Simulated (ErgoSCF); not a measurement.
# GeH2 (SMILES [GeH2]): UBPW91(Ergo)/def2-SVP

Aim: the vertical electron affinity of GeH2 at UBPW91(Ergo)/def2-SVP, from 2 runs. 

The results are computed with ErgoSCF 3.8.

3 further runs of the same task are left out: 2 that didn't finish, 1 set aside as unsound or not needed.

## Step 1: The system as given

GeH2: 3 atoms, total charge 0, spin state singlet. As SMILES, `[GeH2]`. The shape is that of a PBE0-D4/def2-TZVP optimisation.

Bond lengths: Ge1–H2 1.595 Å, Ge1–H3 1.594 Å. Angles: H2–Ge1–H3 90.6°.

## Step 2: The energy at UBPW91(Ergo)/def2-SVP

The input, job.ego:

```
set_nthreads(1)
molecule_inline
Ge  -1.07733286   0.76552805  -0.49832078
H    1.47965556   1.40520035   0.96187060
H   -0.40232269  -2.17072840  -0.46354982
EOF
scf.force_unrestricted = 1
basis = "def2-SVP"
scf.output_mulliken_pop = 1
tmpdir = "."
scf.starting_guess_disturbance = 0.05
scf.max_number_of_iterations = 100
XC.type = "GC2"
run "BPW91"
```

The basis set def2-SVP is read from a file made from the Basis Set Exchange's data (not shown).

Command:

```sh
ergo < job.ego
```

Output:

```text
[...]
INDF Weighted mixed functional:
[...]
INSC Energy   1 =      -1215.95025157047
[...]
INDE PURIFICATION CONVERGED after 44 iterations
[...]
INDE PURIFICATION CONVERGED after 44 iterations
[...]
INDE PURIFICATION CONVERGED after 39 iterations
[...]
INDE E(LUMO) - E(HOMO) <=          0.08408097694 =          2.28795995026 eV
[...]
INSC Energy  20 =      -2078.06584380087  ( diff     -0.000000000003638 )
[...]
RESC CONVERGED after  20 iterations.
RESC FINAL ENERGY:      -2078.06584380087
RESC FINAL <S2> =          0.00000000000
[...]
INSC SCF: dipole_moment_x [atomic units] =      -0.01539127
INSC SCF: dipole_moment_y [atomic units] =       0.01084895
INSC SCF: dipole_moment_z [atomic units] =      -0.00712880
[...]
```

Run time: 6.9 s. Hardware: 1 thread of Arm Neoverse V1, shared host; peak memory 0.26 GiB.

## Step 3: The doublet anion at the same level

The input, run.inp:

```
set_nthreads("env")
tmpdir = "."
scf.max_number_of_iterations = 100
scf.output_mulliken_pop = 1
scf.starting_guess_disturbance = 0.05
charge = -1
basis = "def2-SVP"
spin_polarization = 1
XC.type = "GC2"
molecule_inline
Ge  -1.07733286   0.76552805  -0.49832078
H    1.47965556   1.40520035   0.96187060
H   -0.40232269  -2.17072840  -0.46354982
EOF
run "BPW91"
```

The basis set def2-SVP is read from a file made from the Basis Set Exchange's data (not shown).

Command:

```sh
ergo < run.inp
```

Output:

```text
[...]
INDF Weighted mixed functional:
[...]
INSC Energy   1 =      -1241.63384349050
[...]
INDE PURIFICATION CONVERGED after 45 iterations
[...]
INDE PURIFICATION CONVERGED after 44 iterations
[...]
INDE PURIFICATION CONVERGED after 37 iterations
[...]
INDE E(LUMO) - E(HOMO) <=          0.11330215722 =          3.08310877732 eV
[...]
INSC Energy  17 =      -2078.09826378830  ( diff     -0.000000000000455 )
[...]
RESC CONVERGED after  17 iterations.
RESC FINAL ENERGY:      -2078.09826378830
RESC FINAL <S2> =          0.75532009858
[...]
INSC SCF: dipole_moment_x [atomic units] =       0.89464757
INSC SCF: dipole_moment_y [atomic units] =      -0.63583772
INSC SCF: dipole_moment_z [atomic units] =       0.41380397
[...]
```

Wall time 6 s (1 thread of Arm Neoverse V1, shared host); peak memory 0.26 GiB.

## Step 4: What came out

At UBPW91(Ergo)/def2-SVP:

| quantity | value |
| --- | --- |
| singlet GeH2: total energy | -2078.06584 Eh |
| singlet GeH2: dipole moment | 0.05 D |
| doublet anion: total energy | -2078.09826 Eh |
| doublet anion: ⟨S²⟩ | 0.755 |
| vertical electron affinity (to the doublet anion) | 0.882 eV |

What this shows: At fixed nuclei the extra electron is bound by 0.88 eV (85.1 kJ/mol). The basis has no diffuse functions, so the error can be as large as this value. Mulliken charges (singlet GeH2) run from -0.09 on H2 to +0.19 on Ge1. Mulliken charges (doublet anion) run from -0.58 on Ge1 to -0.21 on H3; they depend strongly on the basis.
